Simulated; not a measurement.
# YHg (CsCl type): response to moved atoms and strain, part 2 of 2

Aim: move atoms of YHg (CsCl type) or strain its cell, and read the forces, the stress and the rise in energy.

DFT PBE, scalar-relativistic, plane waves, PAW. The steps go on from the part before.

### 5 Strain e2 = -0.02, atoms carried along

The input, input.yaml:

```yaml
crystal:
  lattice:
    - [3.7282588104, 0.0, 0.0]
    - [0.0, 3.6536936342, 0.0]
    - [0.0, 0.0, 3.7282588104]
  atoms:
    - { symbol: "Y", position: [0.0, 0.0, 0.0] }
    - { symbol: Hg, position: [0.5, 0.5, 0.5] }
basis:
  ecutwfc: 420
  ecutrho_ratio: 4
kpoints:
  mp_grid: { grid: [10, 10, 10] }
hamiltonian:
  xc: pbe
scf:
  occupations: { method: gaussian, width: 0.05 }
output:
  forces: true
  stress: true
  eigenvalues: true
```

Run with:

```bash
$ dft run input.yaml --threads 2 --pin off --max-ram 2662MiB --backend cpu --events-out ev --progress --plain --runs-dir out
```

The log of the run:

```text
Warning: RAYON_NUM_THREADS=2 ignored (pool sized by the plan → 2); use --threads N
Engine: dft, aarch64-unknown-linux-gnu
Pseudopotentials: kind: paw
Pseudopotential: Y, paw, valence charge 11, recommended cutoff 420 eV (normal), Y.paw
Pseudopotential: Hg, paw, valence charge 20, recommended cutoff 420 eV (normal), Hg.paw
Functional definition: PBE
  parameter kappa = 0.804
  parameter beta = 0.06672455060314922
  exchange = pbe_x(kappa = kappa, mu = beta*pi^2/3)
  correlation = pbe_c(beta = beta)
Crystal: 2 atoms, lattice volume = 50.786 Å³
Basis set: ecut = 420 eV, 997 PW (Γ), exchange–correlation on 50×50×50 points (8 copies of the dense FFT grid, shifted against one another)
Bands: 20, of which v1, the nominal top of the filled ones, is band 16 counted from 1 (15 counted from 0)
Symmetry: 16 space group operations
Space group: P4/mmm (ITA 123), of the structure as read, at distance tolerance 3.7e-5 Å
k-points: 126 of 1000
Non-local potential: Y, projectors of the file, l = 0: 3, l = 1: 2, l = 2: 2, l = 3: 1
Non-local potential: Hg, projectors of the file, l = 0: 3, l = 1: 2, l = 2: 2, l = 3: 1
PAW form: soft (Blöchl's): semilocal exchange-correlation on the pseudo side does not see the compensation charge
PAW one-centre angular grid: Y, 590 points (default); XC on 64 Gauss nodes
PAW one-centre angular grid: Hg, 590 points (default); XC on 64 Gauss nodes
Initial density: superposition of atomic densities (neutral atoms: chi_scale 0, normalization atom), corrected by the library's trained network
Initial wavefunctions: pseudopotential atomic-orbital guess
Functional: x = pbe(κ = 0.804, μ = 0.2195149727645171), c = pbe(β = 0.06672455060314922)
SCF iter   1: F=—  HF=-17663.165744 eV  |F-HF|=—  |Δ(HF+E_count)|=         —  Δρ=1.65e-3  dr2=1.53e-3  ethr=1.77e-3  ⟨swp⟩=5.8  Hψ=10284  notcnv=0
preconditioner: auto → Kerker (q_TF=auto, 2.513 Å⁻¹)  [metal: Δε(μ)=0.002 eV  Ē_g=13.155 eV  σ=0.050 eV  W_gap=0.03  n_scr=18 (ndim 8)  ℏωp=23.9 eV  f_vac=0.000  D(μ)=2.38/eV (n_scr^D=18)]
SCF iter   2: F=—  HF=-17663.166665 eV  |F-HF|=—  |Δ(HF+E_count)|=   9.21e-4  Δρ=1.02e-3  dr2=6.52e-4  ethr=4.93e-6  ⟨swp⟩=2.1  Hψ=4455  notcnv=0
SCF iter   3: F=—  HF=-17663.166569 eV  |F-HF|=—  |Δ(HF+E_count)|=   9.58e-5  Δρ=1.73e-4  dr2=1.84e-5  ethr=2.10e-6  ⟨swp⟩=2.0  Hψ=2854  notcnv=0
SCF iter   4: F=—  HF=-17663.166589 eV  |F-HF|=—  |Δ(HF+E_count)|=   2.01e-5  Δρ=6.55e-5  dr2=1.29e-6  ethr=5.92e-8  ⟨swp⟩=2.2  Hψ=3777  notcnv=0
iter 5 did not close the SCF: its close was put off for the readings that it lacked (scf_convergence_deferred on its scf_iter line)
SCF iter   5: F=-17663.166590 eV  HF=-17663.166590 eV  |F-HF|=3.17e-8  |Δ(HF+E_count)|=   6.20e-7  Δρ=1.18e-5  dr2=8.29e-8  ethr=4.17e-9  ⟨swp⟩=2.2  Hψ=3856  notcnv=0
SCF iter   6: F=-17663.166590 eV  HF=-17663.166590 eV  |F-HF|=1.89e-10  |Δ(HF+E_count)|=   2.28e-9  Δρ=2.55e-6  dr2=4.01e-9  ethr=2.68e-10  ⟨swp⟩=2.3  Hψ=8419  notcnv=0
SCF 1 converged in 6 iterations: F = -17663.166590 eV  dr2 = 4.01e-9
SCF converged after 6 iterations
Free energy (F): -17663.166590 eV
Harris-Foulkes:  -17663.166590 eV  (|F-HF|=1.89e-10)
Internal energy: -17663.163548 eV  (E = F + TS)
E sigma→0 (E₀):  -17663.165069 eV
Entropy (-TS):   -0.003042 eV (-1.521 meV/atom)
Fermi energy:    13.652951 eV
--- Per-component energies (eV) ---
  E_band       = -504.244843
  E_kinetic    = 908.985336
  E_local      = -3359.023501  (includes V_loc(G=0)·N_el)
  E_nonlocal   = 118.773603
  E_hartree    = 1391.357118
  E_xc         = -395.496680
  E_vxc        = -463.741731  (∫ρ·V_xc dr)
  E_paw        = -12767.859005  (= ΣΔE_a)
  E_vpaw       = -491.955713  (= ΣTr[D̂ρ^β])
  E_aug_tail   = 0.000929  (compensation charges beyond the density's cutoff)
  E_ewald      = -3559.901347
  E_smearing   = -0.003042  (= −TS)
  E_closure    = -0.000000  (closes the sum)
  Σ components = -17663.166590   (vs F -17663.166590, Δ=0.00e0)
--- Forces (eV/Å), atoms counted from 1 ---
  atom   1  Y      0.00000000     0.00000000     0.00000000
  atom   2  Hg     0.00000000     0.00000000    -0.00000000
  max |Σ_I F_I| component: 1.26e-29 eV/Å
--- Stress (GPa, compression-positive) ---
        1.104535       0.000000       0.000000
        0.000000       1.861073       0.000000
        0.000000       0.000000       1.104535
  P = ⅓ Tr σ = 1.3567 GPa (13.567 kbar)
--- Band table (eV; the first three rows and the last of 126) ---
  k-point 0: bands = ["-101.7813", "-50.1876", "-50.1875", "-50.1875", "-29.6143", "-9.5065", "-9.5065", "-9.4863", "5.7477", "5.9198", "5.9348", "6.4653", "6.4952", "6.4952", "13.8477", "13.9051", "17.2974", "17.3744", "17.3744", "17.8816"]
  k-point 1: bands = ["-101.7813", "-50.1877", "-50.1876", "-50.1875", "-29.6130", "-9.5290", "-9.5050", "-9.4848", "5.8672", "5.9401", "5.9941", "6.4559", "6.4853", "6.5006", "13.7991", "13.8579", "16.5386", "16.7328", "17.2873", "17.3509"]
  k-point 2: bands = ["-101.7812", "-50.1882", "-50.1876", "-50.1874", "-29.6095", "-9.5873", "-9.5013", "-9.4811", "5.9667", "6.0349", "6.3691", "6.4316", "6.4598", "6.5148", "13.3091", "13.7838", "15.7192", "15.9425", "16.7170", "17.2897"]
  k-point 125: bands = ["-101.7812", "-50.1902", "-50.1893", "-50.1893", "-29.5706", "-9.6993", "-9.6710", "-9.6710", "6.1597", "6.1597", "6.1793", "6.8725", "6.9037", "11.6805", "11.6805", "11.7168", "11.7306", "18.3304", "18.4539", "18.9131"]
```

It took 3 s on 2 threads of Arm Neoverse V1, shared host; peak memory 0.39 GiB.

This gives: volume 25.393 Å³/atom, pressure 1.36 GPa, a metal on this mesh.

### 6 All atoms moved at random (σ = 0.15 Å), cell strained at random (1 %)

The input, input.yaml:

```yaml
crystal:
  lattice:
    - [3.7884069982, -0.0157886342, -0.0008315173]
    - [-0.0157886342, 3.6898899215, -0.0004874492]
    - [-0.0008315173, -0.0004874492, 3.7089323934]
  atoms:
    - { symbol: "Y", position: [0.0102478636, -0.0053755118, 0.0322978608] }
    - { symbol: Hg, position: [0.4897521364, 0.5053755118, 0.4677021392] }
basis:
  ecutwfc: 420
  ecutrho_ratio: 4
kpoints:
  mp_grid: { grid: [10, 10, 10] }
hamiltonian:
  xc: pbe
scf:
  occupations: { method: gaussian, width: 0.05 }
output:
  forces: true
  stress: true
  eigenvalues: true
```

Run with:

```bash
$ dft run input.yaml --threads 2 --pin off --max-ram 2662MiB --backend cpu --events-out ev --progress --plain --runs-dir out
```

The log of the run:

```text
Warning: RAYON_NUM_THREADS=2 ignored (pool sized by the plan → 2); use --threads N
[... 9 set-up lines as earlier in the session ...]
Crystal: 2 atoms, lattice volume = 51.846 Å³
Basis set: ecut = 420 eV, 1019 PW (Γ), exchange–correlation on 54×50×50 points (8 copies of the dense FFT grid, shifted against one another)
Bands: 20, of which v1, the nominal top of the filled ones, is band 16 counted from 1 (15 counted from 0)
Symmetry: 1 space group operations
Space group: P1 (ITA 1), of the structure as read, at distance tolerance 3.7e-5 Å
k-points: 504 of 1000 (time reversal used)
[... 8 set-up lines as earlier in the session ...]
SCF iter   1: F=—  HF=-17663.104887 eV  |F-HF|=—  |Δ(HF+E_count)|=         —  Δρ=1.76e-3  dr2=1.63e-3  ethr=1.77e-3  ⟨swp⟩=5.9  Hψ=41710  notcnv=0
preconditioner: auto → Kerker (q_TF=auto, 2.504 Å⁻¹)  [metal: Δε(μ)=0.007 eV  Ē_g=13.126 eV  σ=0.050 eV  W_gap=0.07  n_scr=18 (ndim 8)  ℏωp=23.6 eV  f_vac=0.000  D(μ)=2.40/eV (n_scr^D=18)]
SCF iter   2: F=—  HF=-17663.105841 eV  |F-HF|=—  |Δ(HF+E_count)|=   9.54e-4  Δρ=1.10e-3  dr2=7.36e-4  ethr=5.27e-6  ⟨swp⟩=2.0  Hψ=17455  notcnv=0
SCF iter   3: F=—  HF=-17663.105767 eV  |F-HF|=—  |Δ(HF+E_count)|=   7.39e-5  Δρ=1.70e-4  dr2=1.58e-5  ethr=2.37e-6  ⟨swp⟩=2.4  Hψ=13492  notcnv=0
SCF iter   4: F=—  HF=-17663.105773 eV  |F-HF|=—  |Δ(HF+E_count)|=   5.09e-6  Δρ=6.94e-5  dr2=2.01e-6  ethr=5.10e-8  ⟨swp⟩=2.2  Hψ=14484  notcnv=0
SCF iter   5: F=—  HF=-17663.105773 eV  |F-HF|=—  |Δ(HF+E_count)|=   5.82e-7  Δρ=1.68e-5  dr2=1.95e-7  ethr=6.49e-9  ⟨swp⟩=2.0  Hψ=13809  notcnv=0
SCF iter   6: F=-17663.105773 eV  HF=-17663.105773 eV  |F-HF|=2.71e-9  |Δ(HF+E_count)|=   1.94e-8  Δρ=5.28e-6  dr2=1.89e-8  ethr=3.23e-10  ⟨swp⟩=4.8  Hψ=34500  notcnv=0
SCF 1 converged in 6 iterations: F = -17663.105773 eV  dr2 = 1.89e-8
SCF converged after 6 iterations
Free energy (F): -17663.105773 eV
Harris-Foulkes:  -17663.105773 eV  (|F-HF|=2.71e-9)
Internal energy: -17663.102668 eV  (E = F + TS)
E sigma→0 (E₀):  -17663.104221 eV
Entropy (-TS):   -0.003105 eV (-1.553 meV/atom)
Fermi energy:    13.302642 eV
--- Per-component energies (eV) ---
  E_band       = -514.970428
  E_kinetic    = 908.748037
  E_local      = -3413.329154  (includes V_loc(G=0)·N_el)
  E_nonlocal   = 118.834700
  E_hartree    = 1413.193173
  E_xc         = -395.318181
  E_vxc        = -463.495910  (∫ρ·V_xc dr)
  E_paw        = -12767.930540  (= ΣΔE_a)
  E_vpaw       = -492.113173  (= ΣTr[D̂ρ^β])
  E_aug_tail   = 0.000924  (compensation charges beyond the density's cutoff)
  E_ewald      = -3527.301627
  E_smearing   = -0.003105  (= −TS)
  E_closure    = 0.000000  (closes the sum)
  Σ components = -17663.105773   (vs F -17663.105773, Δ=0.00e0)
--- Forces (eV/Å), atoms counted from 1 ---
  atom   1  Y     -0.18362633     0.08710830    -0.47081912
  atom   2  Hg     0.18364283    -0.08711471     0.47084290
  max |Σ_I F_I| component: 2.38e-5 eV/Å
--- Stress (GPa, compression-positive) ---
        0.533324       0.230834       0.567858
        0.230834       1.340835      -0.246712
        0.567858      -0.246712       0.876858
  P = ⅓ Tr σ = 0.9170 GPa (9.170 kbar)
--- Band table (eV; the first three rows and the last of 504) ---
  k-point 0: bands = ["-102.1318", "-50.5450", "-50.5425", "-50.5277", "-29.9746", "-9.8852", "-9.8634", "-9.8504", "5.5053", "5.5881", "5.6288", "6.0956", "6.1345", "6.1731", "13.3636", "13.5541", "16.7475", "16.8937", "16.9062", "17.4471"]
  k-point 1: bands = ["-102.1318", "-50.5450", "-50.5425", "-50.5279", "-29.9732", "-9.8846", "-9.8730", "-9.8612", "5.5859", "5.6333", "5.6992", "6.0995", "6.1230", "6.1619", "13.3204", "13.5404", "16.0661", "16.3085", "16.8917", "17.3016"]
  k-point 2: bands = ["-102.1318", "-50.5450", "-50.5425", "-50.5284", "-29.9695", "-9.9341", "-9.8786", "-9.8573", "5.6285", "5.7397", "6.0885", "6.1058", "6.1128", "6.1396", "12.9298", "13.5021", "15.2847", "15.5542", "16.5607", "16.8437"]
  k-point 503: bands = ["-102.1318", "-50.5465", "-50.5446", "-50.5296", "-29.9346", "-10.0559", "-10.0305", "-10.0189", "5.8206", "5.8291", "5.8476", "6.4943", "6.5395", "10.7639", "11.4122", "11.4721", "12.0247", "17.8593", "18.0337", "18.1856"]
```

It took 19 s on 2 threads of Arm Neoverse V1, shared host; peak memory 0.73 GiB.

Result: volume 25.923 Å³/atom, pressure 0.92 GPa, metallic.

Forces on the atoms, as numbers:

| atom | x (eV/Å) | y (eV/Å) | z (eV/Å) |
| --- | --- | --- | --- |
| Y1 | -0.184 | 0.087 | -0.471 |
| Hg2 | 0.184 | -0.087 | 0.471 |

### 7 All atoms moved at random (σ = 0.1 Å), cell strained at random (1 %)

The input, input.yaml:

```yaml
crystal:
  lattice:
    - [3.6795028823, 0.0764432629, 0.0085242929]
    - [0.0764432629, 3.7387127619, 0.0224967705]
    - [0.0085242929, 0.0224967705, 3.7009810298]
  atoms:
    - { symbol: "Y", position: [-0.0041452893, -0.0270262435, 0.0164978917] }
    - { symbol: Hg, position: [0.5041452893, 0.5270262435, 0.4835021083] }
basis:
  ecutwfc: 420
  ecutrho_ratio: 4
kpoints:
  mp_grid: { grid: [10, 10, 10] }
hamiltonian:
  xc: pbe
scf:
  occupations: { method: gaussian, width: 0.05 }
output:
  forces: true
  stress: true
  eigenvalues: true
```

Run with:

```bash
$ dft run input.yaml --threads 2 --pin off --max-ram 2662MiB --backend cpu --events-out ev --progress --plain --runs-dir out
```

The log of the run:

```text
Warning: RAYON_NUM_THREADS=2 ignored (pool sized by the plan → 2); use --threads N
[... 9 set-up lines as earlier in the session ...]
Crystal: 2 atoms, lattice volume = 50.889 Å³
Basis set: ecut = 420 eV, 997 PW (Γ), exchange–correlation on 50×50×50 points (8 copies of the dense FFT grid, shifted against one another)
Bands: 20, of which v1, the nominal top of the filled ones, is band 16 counted from 1 (15 counted from 0)
[... 2 set-up lines as earlier in the session ...]
k-points: 504 of 1000 (time reversal used)
[... 8 set-up lines as earlier in the session ...]
SCF iter   1: F=—  HF=-17663.091937 eV  |F-HF|=—  |Δ(HF+E_count)|=         —  Δρ=1.73e-3  dr2=1.49e-3  ethr=1.77e-3  ⟨swp⟩=5.9  Hψ=41631  notcnv=0
preconditioner: auto → Kerker (q_TF=auto, 2.512 Å⁻¹)  [metal: Δε(μ)=0.003 eV  Ē_g=13.183 eV  σ=0.050 eV  W_gap=0.03  n_scr=18 (ndim 8)  ℏωp=23.9 eV  f_vac=0.000  D(μ)=2.07/eV (n_scr^D=18)]
SCF iter   2: F=—  HF=-17663.092941 eV  |F-HF|=—  |Δ(HF+E_count)|=   1.00e-3  Δρ=1.07e-3  dr2=6.58e-4  ethr=4.80e-6  ⟨swp⟩=2.1  Hψ=18091  notcnv=0
SCF iter   3: F=—  HF=-17663.092877 eV  |F-HF|=—  |Δ(HF+E_count)|=   6.39e-5  Δρ=1.75e-4  dr2=1.94e-5  ethr=2.12e-6  ⟨swp⟩=2.4  Hψ=12869  notcnv=0
SCF iter   4: F=—  HF=-17663.092868 eV  |F-HF|=—  |Δ(HF+E_count)|=   8.70e-6  Δρ=6.73e-5  dr2=1.79e-6  ethr=6.27e-8  ⟨swp⟩=2.3  Hψ=14618  notcnv=0
SCF iter   5: F=—  HF=-17663.092869 eV  |F-HF|=—  |Δ(HF+E_count)|=   5.08e-7  Δρ=1.68e-5  dr2=1.80e-7  ethr=5.77e-9  ⟨swp⟩=2.0  Hψ=13847  notcnv=0
SCF iter   6: F=-17663.092869 eV  HF=-17663.092869 eV  |F-HF|=1.45e-9  |Δ(HF+E_count)|=   2.21e-8  Δρ=5.06e-6  dr2=1.66e-8  ethr=3.23e-10  ⟨swp⟩=4.6  Hψ=33580  notcnv=0
SCF 1 converged in 6 iterations: F = -17663.092869 eV  dr2 = 1.66e-8
SCF converged after 6 iterations
Free energy (F): -17663.092869 eV
Harris-Foulkes:  -17663.092869 eV  (|F-HF|=1.45e-9)
Internal energy: -17663.090180 eV  (E = F + TS)
E sigma→0 (E₀):  -17663.091524 eV
Entropy (-TS):   -0.002689 eV (-1.344 meV/atom)
Fermi energy:    13.600759 eV
--- Per-component energies (eV) ---
  E_band       = -506.190088
  E_kinetic    = 909.481136
  E_local      = -3378.276306  (includes V_loc(G=0)·N_el)
  E_nonlocal   = 118.769440
  E_hartree    = 1399.928928
  E_xc         = -395.640878
  E_vxc        = -463.935645  (∫ρ·V_xc dr)
  E_paw        = -12767.918021  (= ΣΔE_a)
  E_vpaw       = -492.086113  (= ΣTr[D̂ρ^β])
  E_aug_tail   = 0.000929  (compensation charges beyond the density's cutoff)
  E_ewald      = -3549.435408
  E_smearing   = -0.002689  (= −TS)
  E_closure    = -0.000000  (closes the sum)
  Σ components = -17663.092869   (vs F -17663.092869, Δ=0.00e0)
--- Forces (eV/Å), atoms counted from 1 ---
  atom   1  Y     -0.01325488     0.46719854    -0.33449404
  atom   2  Hg     0.01323874    -0.46723879     0.33450907
  max |Σ_I F_I| component: 4.03e-5 eV/Å
--- Stress (GPa, compression-positive) ---
        2.717462      -1.392897      -0.093920
       -1.392897       1.758977      -1.233383
       -0.093920      -1.233383       2.316751
  P = ⅓ Tr σ = 2.2644 GPa (22.644 kbar)
--- Band table (eV; the first three rows and the last of 504) ---
  k-point 0: bands = ["-101.8704", "-50.2910", "-50.2796", "-50.2603", "-29.6209", "-9.5239", "-9.5131", "-9.5072", "5.7194", "5.8200", "5.8625", "6.3391", "6.3874", "6.4490", "13.7322", "13.8198", "17.1784", "17.1915", "17.3205", "18.0678"]
  k-point 1: bands = ["-101.8704", "-50.2910", "-50.2798", "-50.2603", "-29.6195", "-9.5403", "-9.5164", "-9.5084", "5.8237", "5.8716", "5.9075", "6.3329", "6.3849", "6.4400", "13.7028", "13.7824", "16.5623", "16.6505", "17.1986", "17.4713"]
  k-point 2: bands = ["-101.8704", "-50.2911", "-50.2801", "-50.2604", "-29.6156", "-9.6013", "-9.5135", "-9.5044", "5.8808", "5.9688", "6.3076", "6.3296", "6.3722", "6.4295", "13.2833", "13.7270", "15.7601", "15.8990", "16.7748", "17.1896"]
  k-point 503: bands = ["-101.8703", "-50.2929", "-50.2818", "-50.2623", "-29.5777", "-9.7113", "-9.6986", "-9.6743", "6.0710", "6.0912", "6.0987", "6.7832", "6.7983", "11.0752", "11.6340", "11.7399", "12.2724", "18.3019", "18.3911", "18.4805"]
```

Run time: 19 s. Hardware: 2 threads of Arm Neoverse V1, shared host; peak memory 0.72 GiB.

Result: volume 25.445 Å³/atom, pressure 2.26 GPa, no gap.

Forces on the atoms, as numbers:

```
atom  x (eV/Å)  y (eV/Å)  z (eV/Å)
  Y1    -0.013     0.467    -0.334
 Hg2     0.013    -0.467     0.335
```

### 8 Results

The summary covers parts 1 to 2.

| change | change of free energy (meV/atom) | largest force (eV/Å) | largest change of stress (GPa) |
| --- | --- | --- | --- |
| atom 1 (Y) moved 0.2 Å along y | 19.46 | 0.387 | 0.65 |
| atom 1 (Y) moved 0.05 Å along x | 1.23 | 0.098 | 0.04 |
| strain e4 = -0.02, atoms carried along | 1.16 | 0.000 | 0.70 |
| strain e2 = -0.02, atoms carried along | 3.00 | 0.000 | 1.86 |
| all atoms moved at random (σ = 0.15 Å), cell strained at random (1 %) | 33.40 | 0.513 | 1.34 |
| all atoms moved at random (σ = 0.1 Å), cell strained at random (1 %) | 39.86 | 0.575 | 2.72 |

Moving atom 1 by 0.20 Å meets a restoring force of 0.387 eV/Å along the move, a force constant of about 1.9 eV/Å². Moving atom 1 by 0.05 Å meets a restoring force of 0.098 eV/Å along the move, a force constant of about 2.0 eV/Å². The strain e4 = -0.02 changes that stress component by +0.70 GPa (compression positive), a ratio of 35 GPa; that is a secant over a finite strain with the atoms carried along, not the elastic constant. The strain e2 = -0.02 changes that stress component by +1.86 GPa (compression positive), a ratio of 93 GPa; that is a secant over a finite strain with the atoms carried along, not the elastic constant. No change lowers the energy by more than 0.5 meV/atom; other distortions weren't tried. Spin–orbit coupling is left out, though the cell holds Hg; in elements this heavy it can shift levels and gaps by tenths of an eV.
